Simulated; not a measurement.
# An Al vacancy in spinel ZnAl2O4, 55 atoms, charge −3, part 2 of 2

PAW.

### 4 The band

Contents of in.yaml:

```yaml
crystal:
  lattice:
    - [8.090807, 0.000000, 0.000000]
    - [0.000000, 8.090807, 0.000000]
    - [0.000000, 0.000000, 8.090807]
  atoms:
    - { symbol: Zn, position: [0.874895, 0.378024, 0.378508] }
    - { symbol: Zn, position: [0.377674, 0.875239, 0.378506] }
    - { symbol: Zn, position: [0.377676, 0.378025, 0.875727] }
    - { symbol: Zn, position: [0.124269, 0.124617, 0.125099] }
    - { symbol: Zn, position: [0.874606, 0.874959, 0.875441] }
    - { symbol: Zn, position: [0.621205, 0.621554, 0.124823] }
    - { symbol: Zn, position: [0.621202, 0.124336, 0.622035] }
    - { symbol: Zn, position: [0.123986, 0.621554, 0.622035] }
    - { symbol: Al, position: [0.499441, 0.999789, 0.000273] }
    - { symbol: Al, position: [0.748318, 0.250913, 0.000273] }
    - { symbol: Al, position: [0.748319, 0.999792, 0.251394] }
    - { symbol: Al, position: [0.999438, 0.499792, 0.000270] }
    - { symbol: Al, position: [0.250562, 0.748668, 0.000271] }
    - { symbol: Al, position: [0.999439, 0.999788, 0.500274] }
    - { symbol: Al, position: [0.255482, 0.255832, 0.500489] }
    - { symbol: Al, position: [0.255481, 0.500005, 0.256315] }
    - { symbol: Al, position: [0.499657, 0.255834, 0.256316] }
    - { symbol: Al, position: [0.743397, 0.743747, 0.500055] }
    - { symbol: Al, position: [0.250561, 0.999789, 0.749150] }
    - { symbol: Al, position: [0.743396, 0.499571, 0.744225] }
    - { symbol: Al, position: [0.999438, 0.748670, 0.251391] }
    - { symbol: Al, position: [0.999440, 0.250910, 0.749152] }
    - { symbol: Al, position: [0.499224, 0.743747, 0.744230] }
    - { symbol: O, position: [0.514802, 0.011576, 0.231859] }
    - { symbol: O, position: [0.737952, 0.235564, 0.236045] }
    - { symbol: O, position: [0.514801, 0.231374, 0.012057] }
    - { symbol: O, position: [0.738146, 0.014125, 0.014607] }
    - { symbol: O, position: [0.011225, 0.515150, 0.231856] }
    - { symbol: O, position: [0.235212, 0.738303, 0.236044] }
    - { symbol: O, position: [0.013774, 0.738498, 0.014605] }
    - { symbol: O, position: [0.231023, 0.515150, 0.012056] }
    - { symbol: O, position: [0.013774, 0.014122, 0.738979] }
    - { symbol: O, position: [0.235212, 0.235561, 0.738785] }
    - { symbol: O, position: [0.011224, 0.231372, 0.515633] }
    - { symbol: O, position: [0.231025, 0.011572, 0.515633] }
    - { symbol: O, position: [0.260055, 0.260400, 0.260887] }
    - { symbol: O, position: [0.477985, 0.478338, 0.236107] }
    - { symbol: O, position: [0.477990, 0.235640, 0.478823] }
    - { symbol: O, position: [0.235277, 0.478337, 0.478820] }
    - { symbol: O, position: [0.520892, 0.521242, 0.764436] }
    - { symbol: O, position: [0.738826, 0.739171, 0.739656] }
    - { symbol: O, position: [0.520891, 0.763951, 0.521724] }
    - { symbol: O, position: [0.763591, 0.521239, 0.521718] }
    - { symbol: O, position: [0.763666, 0.764017, 0.261758] }
    - { symbol: O, position: [0.985105, 0.985455, 0.261567] }
    - { symbol: O, position: [0.987653, 0.768203, 0.484910] }
    - { symbol: O, position: [0.767854, 0.988003, 0.484912] }
    - { symbol: O, position: [0.763667, 0.261277, 0.764499] }
    - { symbol: O, position: [0.987653, 0.484428, 0.768683] }
    - { symbol: O, position: [0.985105, 0.261085, 0.985938] }
    - { symbol: O, position: [0.767854, 0.484430, 0.988488] }
    - { symbol: O, position: [0.260927, 0.764015, 0.764498] }
    - { symbol: O, position: [0.484080, 0.988002, 0.768687] }
    - { symbol: O, position: [0.484080, 0.768205, 0.988489] }
    - { symbol: O, position: [0.260734, 0.985455, 0.985936] }
  symmetry: { detect: false }
kpoints:
  mp_grid: { grid: [1, 1, 1], shift: [0.25, 0.25, 0.25] }
hamiltonian:
  xc: pbesol
total_charge: -3
scf:
  occupations: { method: fermi_dirac, width: 0.01 }
neb:
  images: 5
  f_tol: 0.06
  max_iterations: 90
  relax_end_points: true
  final_atoms:
    - { symbol: Zn, position: [0.874895, 0.378024, 0.378508] }
    - { symbol: Zn, position: [0.377674, 0.875239, 0.378506] }
    - { symbol: Zn, position: [0.377676, 0.378025, 0.875727] }
    - { symbol: Zn, position: [0.124269, 0.124617, 0.125099] }
    - { symbol: Zn, position: [0.874606, 0.874959, 0.875441] }
    - { symbol: Zn, position: [0.621205, 0.621554, 0.124823] }
    - { symbol: Zn, position: [0.621202, 0.124336, 0.622035] }
    - { symbol: Zn, position: [0.123986, 0.621554, 0.622035] }
    - { symbol: Al, position: [0.499441, 0.999789, 0.000273] }
    - { symbol: Al, position: [0.748318, 0.250913, 0.000273] }
    - { symbol: Al, position: [0.748319, 0.999792, 0.251394] }
    - { symbol: Al, position: [0.999438, 0.499792, 0.000270] }
    - { symbol: Al, position: [0.250562, 0.748668, 0.000271] }
    - { symbol: Al, position: [0.999439, 0.999788, 0.500274] }
    - { symbol: Al, position: [0.255482, 0.255832, 0.500489] }
    - { symbol: Al, position: [0.255481, 0.500005, 0.256315] }
    - { symbol: Al, position: [0.499657, 0.255834, 0.256316] }
    - { symbol: Al, position: [0.743397, 0.743747, 0.500055] }
    - { symbol: Al, position: [0.250561, 0.999789, 0.749150] }
    - { symbol: Al, position: [0.743396, 0.499571, 0.744225] }
    - { symbol: Al, position: [0.999438, 0.748670, 0.251391] }
    - { symbol: Al, position: [0.999440, 0.250910, 0.749152] }
    - { symbol: Al, position: [0.500000, 0.500000, 0.500000] }
    - { symbol: O, position: [0.514802, 0.011576, 0.231859] }
    - { symbol: O, position: [0.737952, 0.235564, 0.236045] }
    - { symbol: O, position: [0.514801, 0.231374, 0.012057] }
    - { symbol: O, position: [0.738146, 0.014125, 0.014607] }
    - { symbol: O, position: [0.011225, 0.515150, 0.231856] }
    - { symbol: O, position: [0.235212, 0.738303, 0.236044] }
    - { symbol: O, position: [0.013774, 0.738498, 0.014605] }
    - { symbol: O, position: [0.231023, 0.515150, 0.012056] }
    - { symbol: O, position: [0.013774, 0.014122, 0.738979] }
    - { symbol: O, position: [0.235212, 0.235561, 0.738785] }
    - { symbol: O, position: [0.011224, 0.231372, 0.515633] }
    - { symbol: O, position: [0.231025, 0.011572, 0.515633] }
    - { symbol: O, position: [0.260055, 0.260400, 0.260887] }
    - { symbol: O, position: [0.477985, 0.478338, 0.236107] }
    - { symbol: O, position: [0.477990, 0.235640, 0.478823] }
    - { symbol: O, position: [0.235277, 0.478337, 0.478820] }
    - { symbol: O, position: [0.520892, 0.521242, 0.764436] }
    - { symbol: O, position: [0.738826, 0.739171, 0.739656] }
    - { symbol: O, position: [0.520891, 0.763951, 0.521724] }
    - { symbol: O, position: [0.763591, 0.521239, 0.521718] }
    - { symbol: O, position: [0.763666, 0.764017, 0.261758] }
    - { symbol: O, position: [0.985105, 0.985455, 0.261567] }
    - { symbol: O, position: [0.987653, 0.768203, 0.484910] }
    - { symbol: O, position: [0.767854, 0.988003, 0.484912] }
    - { symbol: O, position: [0.763667, 0.261277, 0.764499] }
    - { symbol: O, position: [0.987653, 0.484428, 0.768683] }
    - { symbol: O, position: [0.985105, 0.261085, 0.985938] }
    - { symbol: O, position: [0.767854, 0.484430, 0.988488] }
    - { symbol: O, position: [0.260927, 0.764015, 0.764498] }
    - { symbol: O, position: [0.484080, 0.988002, 0.768687] }
    - { symbol: O, position: [0.484080, 0.768205, 0.988489] }
    - { symbol: O, position: [0.260734, 0.985455, 0.985936] }
```

Run with:

```sh
> dft run in.yaml --threads 8 --pin off --max-ram 118750MiB --runs-dir r --events-out ev --progress --plain --backend cuda --devices 0, --max-vram 170GiB
```

The log of the run (excerpt; [...] marks lines left out):

```text
Pseudopotentials: kind: paw
Functional definition: PBEsol
[...]
parallel-image band execution: 3 concurrent image workers
NEB image 0
Crystal: 55 atoms, lattice volume = 529.634 Å³
Basis set: ecut = 420 eV, 10395 PW (Γ), exchange–correlation on 120×120×120 points (8 copies of the dense FFT grid, shifted against one another)
Bands: 223, of which v1, the nominal top of the filled ones, is band 168 counted from 1 (167 counted from 0)
Symmetry: 1 space group operations
k-points: 1
[...]
SCF iter   1: F=—  HF=-52099.465950 eV  |F-HF|=—  |Δ(HF+E_count)|=         —  Δρ=4.39e-2  dr2=6.94e0  ethr=1.77e-3  ⟨swp⟩=7.0  Hψ=1021  notcnv=0  defer=12
[...]
[... 7 lines of SCF cycles left out ...]
[...]
NSCF: frozen V_eff on 1 k-points
NEB image 6
[...]
[... 3 lines of SCF cycles left out ...]
[...]
SCF iter   7: F=—  HF=-52090.841223 eV  |F-HF|=—  |Δ(HF+E_count)|=   7.82e-4  Δρ=2.04e-4  dr2=1.55e-4  ethr=1.58e-7  ⟨swp⟩=2.0  Hψ=311  notcnv=0  defer=51
NSCF: frozen V_eff on 1 k-points
NEB end point (image 0): max|allowed force component| = 4.748e-3 eV/Å (the criterion of neb.relax_end_points is 1.200e-2)
NEB end point (image 6): max|allowed force component| = 3.618e0 eV/Å (the criterion of neb.relax_end_points is 1.200e-2)
NEB image 0, for its relaxation
[...]
[... from here the SCF cycle lines were not kept, up to the last twenty ...]
[...]
NEB image 0
NSCF: frozen V_eff on 1 k-points
[...]
      1    0.6176      0.696762                          7.199e-3
      2    1.2353      1.553227                          2.407e-2
      3    1.8531      1.180308                          5.207e-2
  *   4    2.4709      1.563484                          1.623e-2
      5    3.0921      0.719756                          1.088e-2
      6    3.7132      0.014796                                 —
  saddle-point geometry (image 4):
  cell:  # Å, volume = 529.6336 Å³
    - [8.090807, 0.0, 0.0]
    - [0.0, 8.090807, 0.0]
    - [0.0, 0.0, 8.090807]
  atoms:
    - { symbol: Zn, position: [0.8710761312293954, 0.37936108672150737, 0.37983761358738416] }
    - { symbol: Zn, position: [0.3738591625518441, 0.8831896130122027, 0.36189800360346763] }
[... 12 atoms left out ...]
    - { symbol: Al, position: [0.25522746053439405, 0.2496733750030608, 0.5025670004406827] }
    - { symbol: Al, position: [0.25522749474234624, 0.5020904682378698, 0.2501498884127224] }
[... 1 atom left out ...]
    - { symbol: Al, position: [0.7475114825980014, 0.7485980051532509, 0.5042021200642813] }
[... 18 atoms left out ...]
    - { symbol: O, position: [0.47890925548447605, 0.4822104578690341, 0.2489039702075447] }
    - { symbol: O, position: [0.4789092203326804, 0.24842735665474253, 0.4826870019736529] }
    - { symbol: O, position: [0.2549506057506516, 0.4946876787484839, 0.49516421052951676] }
    - { symbol: O, position: [0.5207972330269759, 0.49247896829172827, 0.7548633665700593] }
[... 1 atom left out ...]
    - { symbol: O, position: [0.5207972378091891, 0.7543868076516872, 0.49295551817277333] }
    - { symbol: O, position: [0.7476696652091053, 0.5185605281976676, 0.5190371271449111] }
[... 12 atoms left out; the next input holds them all, rounded ...]
```

Run time: 23 s. Hardware: 1 × NVIDIA GB200 with 8 threads of Arm Neoverse-V2, shared host; peak host memory 2 GiB.

The converged band, image by image:

```csv
image,path (Å),energy (eV),Al23: x,y,z (Å)
0,0.00,0.000,4.039,6.018,6.021
1,0.62,0.697,3.826,5.738,5.742
2,1.24,1.553,3.536,5.397,5.401
3,1.85,1.180,3.291,5.057,5.061
4,2.47,1.563,3.535,4.721,4.724
5,3.09,0.720,3.827,4.378,4.381
6,3.71,0.015,4.040,4.094,4.098
```

At the highest image the nearest atoms to Al23 are O42 at 1.71 Å, O40 at 1.71 Å, O39 at 1.79 Å, O52 at 2.42 Å, O43 at 2.62 Å.

The barrier read from these images is 1.56 eV, at the single k point (¼, ¼, ¼) in a cell of 55 atoms.

### 5 HSE06 on the same atoms

Contents of in.yaml:

```yaml
crystal:
  lattice:
    - [8.090807, 0.000000, 0.000000]
    - [0.000000, 8.090807, 0.000000]
    - [0.000000, 0.000000, 8.090807]
  atoms:
    - { symbol: Zn, position: [0.871076, 0.379361, 0.379838] }
    - { symbol: Zn, position: [0.373859, 0.883190, 0.361898] }
    - { symbol: Zn, position: [0.373859, 0.361421, 0.883666] }
    - { symbol: Zn, position: [0.129370, 0.123680, 0.124156] }
    - { symbol: Zn, position: [0.873298, 0.873473, 0.873949] }
    - { symbol: Zn, position: [0.621228, 0.625052, 0.127103] }
    - { symbol: Zn, position: [0.621228, 0.126626, 0.625529] }
    - { symbol: Zn, position: [0.093739, 0.633901, 0.634378] }
    - { symbol: Al, position: [0.502564, 0.993785, 0.994261] }
    - { symbol: Al, position: [0.749704, 0.250079, 0.000813] }
    - { symbol: Al, position: [0.749704, 0.000336, 0.250555] }
    - { symbol: Al, position: [0.000101, 0.498253, 0.002438] }
    - { symbol: Al, position: [0.260732, 0.744410, 0.989866] }
    - { symbol: Al, position: [0.000101, 0.001962, 0.498730] }
    - { symbol: Al, position: [0.255227, 0.249673, 0.502567] }
    - { symbol: Al, position: [0.255227, 0.502090, 0.250150] }
    - { symbol: Al, position: [0.503235, 0.257793, 0.258270] }
    - { symbol: Al, position: [0.747511, 0.748598, 0.504202] }
    - { symbol: Al, position: [0.260732, 0.989390, 0.744887] }
    - { symbol: Al, position: [0.747511, 0.503726, 0.749075] }
    - { symbol: Al, position: [0.000969, 0.750847, 0.246052] }
    - { symbol: Al, position: [0.000969, 0.245576, 0.751323] }
    - { symbol: Al, position: [0.436963, 0.583449, 0.583925] }
    - { symbol: O, position: [0.517083, 0.020506, 0.234650] }
    - { symbol: O, position: [0.740758, 0.236935, 0.237412] }
    - { symbol: O, position: [0.517083, 0.234174, 0.020983] }
    - { symbol: O, position: [0.740903, 0.014749, 0.015226] }
    - { symbol: O, position: [0.015498, 0.513287, 0.237311] }
    - { symbol: O, position: [0.232621, 0.735280, 0.236279] }
    - { symbol: O, position: [0.016701, 0.733864, 0.012553] }
    - { symbol: O, position: [0.233719, 0.510420, 0.012510] }
    - { symbol: O, position: [0.016701, 0.012077, 0.734341] }
    - { symbol: O, position: [0.232621, 0.235802, 0.735756] }
    - { symbol: O, position: [0.015498, 0.236835, 0.513764] }
    - { symbol: O, position: [0.233719, 0.012034, 0.510897] }
    - { symbol: O, position: [0.257656, 0.266904, 0.267380] }
    - { symbol: O, position: [0.478909, 0.482210, 0.248904] }
    - { symbol: O, position: [0.478909, 0.248427, 0.482687] }
    - { symbol: O, position: [0.254951, 0.494688, 0.495164] }
    - { symbol: O, position: [0.520797, 0.492479, 0.754863] }
    - { symbol: O, position: [0.765330, 0.729551, 0.730028] }
    - { symbol: O, position: [0.520797, 0.754387, 0.492956] }
    - { symbol: O, position: [0.747670, 0.518561, 0.519037] }
    - { symbol: O, position: [0.768512, 0.765900, 0.260841] }
    - { symbol: O, position: [0.987447, 0.988456, 0.261494] }
    - { symbol: O, position: [0.987854, 0.769554, 0.477741] }
    - { symbol: O, position: [0.767162, 0.989696, 0.484987] }
    - { symbol: O, position: [0.768512, 0.260365, 0.766376] }
    - { symbol: O, position: [0.987854, 0.477264, 0.770031] }
    - { symbol: O, position: [0.987447, 0.261017, 0.988933] }
    - { symbol: O, position: [0.767162, 0.484511, 0.990172] }
    - { symbol: O, position: [0.260343, 0.753628, 0.754104] }
    - { symbol: O, position: [0.481287, 0.012287, 0.772033] }
    - { symbol: O, position: [0.481287, 0.771557, 0.012764] }
    - { symbol: O, position: [0.257979, 0.981841, 0.982318] }
  symmetry: { detect: false }
kpoints:
  mp_grid: { grid: [1, 1, 1], shift: [0.25, 0.25, 0.25] }
hamiltonian:
  xc: hse06
total_charge: -3
scf:
  occupations: { method: fermi_dirac, width: 0.01 }
output:
  forces: true
  eigenvalues: true
  populations: true
  charged_corrections: { epsilon: 8.5 }
  eigenstates: { kpoints: [[0.25, 0.25, 0.25]], e_range: [-6.0, 6.0], localisation: true }
```

Run with:

```sh
> dft run in.yaml --threads 8 --pin off --max-ram 118750MiB --runs-dir r --events-out ev --progress --plain --backend cuda --devices 0, --max-vram 170GiB
```

The log of this run was not kept. Its report gave:

```
                   item             value
            plane waves             10395
               k points                 1
                  bands               223
              electrons               336
         SCF iterations                18
   outer exchange loops                 2
       free energy (eV)       -52807.6874
E at zero smearing (eV)       -52807.6874
      Fermi energy (eV)             9.640
   largest force (eV/Å)  0.348 on atom 40
     monopole term (eV)             2.673
```

Wall time 7.4 s (1 × NVIDIA GB200 with 8 threads of Arm Neoverse-V2, shared host); peak host memory 2.4 GiB.

Spacing of the frontier levels at the single k point (¼, ¼, ¼): 6.22 eV (6.528 to 12.752 eV). This point lies off Γ, so the spacing can exceed the gap by much.

Frontier states and how far they spread:

| level (eV) | spin | filling | atoms sharing it | main element | its share | largest atom |
| --- | --- | --- | --- | --- | --- | --- |
| -0.57 | both | 2.00 | 13.4 | O | 0.87 | O43 (0.16) |
| -0.44 | both | 2.00 | 8.2 | O | 0.91 | O37 (0.20) |
| -0.41 | both | 2.00 | 10.1 | O | 0.89 | O43 (0.25) |
| -0.24 | both | 2.00 | 5.3 | O | 0.91 | O41 (0.40) |
| 0.00 | both | 2.00 | 6.1 | O | 0.89 | O53 (0.26) |
| 6.22 | both | 0.00 | 44.1 | O | 0.59 | – |

### 6 Results

The summary covers parts 1 to 2.

| level | time | top filled to lowest empty (eV) |
| --- | --- | --- |
| PBEsol, relaxation | 3.4 s (GPU) | 4.43 |
| HSE06 | 7.3 s (GPU) | 6.42 |
| HSE06, at the band's top | 7.4 s (GPU) | 6.22 |

| quantity | value |
| --- | --- |
| relaxation | 5 recorded steps, 3.28 eV gained |
| largest shift | 0.26 Å (O42) |
| barrier forwards, backwards | 1.56, 1.55 eV |
| jump | Al by 2.72 Å |
| band iterations | 13 |
| top less start by HSE06 | 1.68 eV |

**In words.** Relaxation gains 3.28 eV, with shifts up to 0.26 Å (O42). Part of this undoes the random shake of the start. The PBEsol barrier is 1.56 eV forwards and 1.55 eV back, about 60 times kT at 300 K, without charge corrections. The cell's size and k points aren't converged for it. The top is a first-order saddle. On the same two geometries HSE06 gives 1.68 eV. At the same k points, PBEsol gives a spacing 1.99 eV smaller than the 6.42 eV of HSE06. In a defect cell this spacing can involve defect levels, so it need not be the gap.
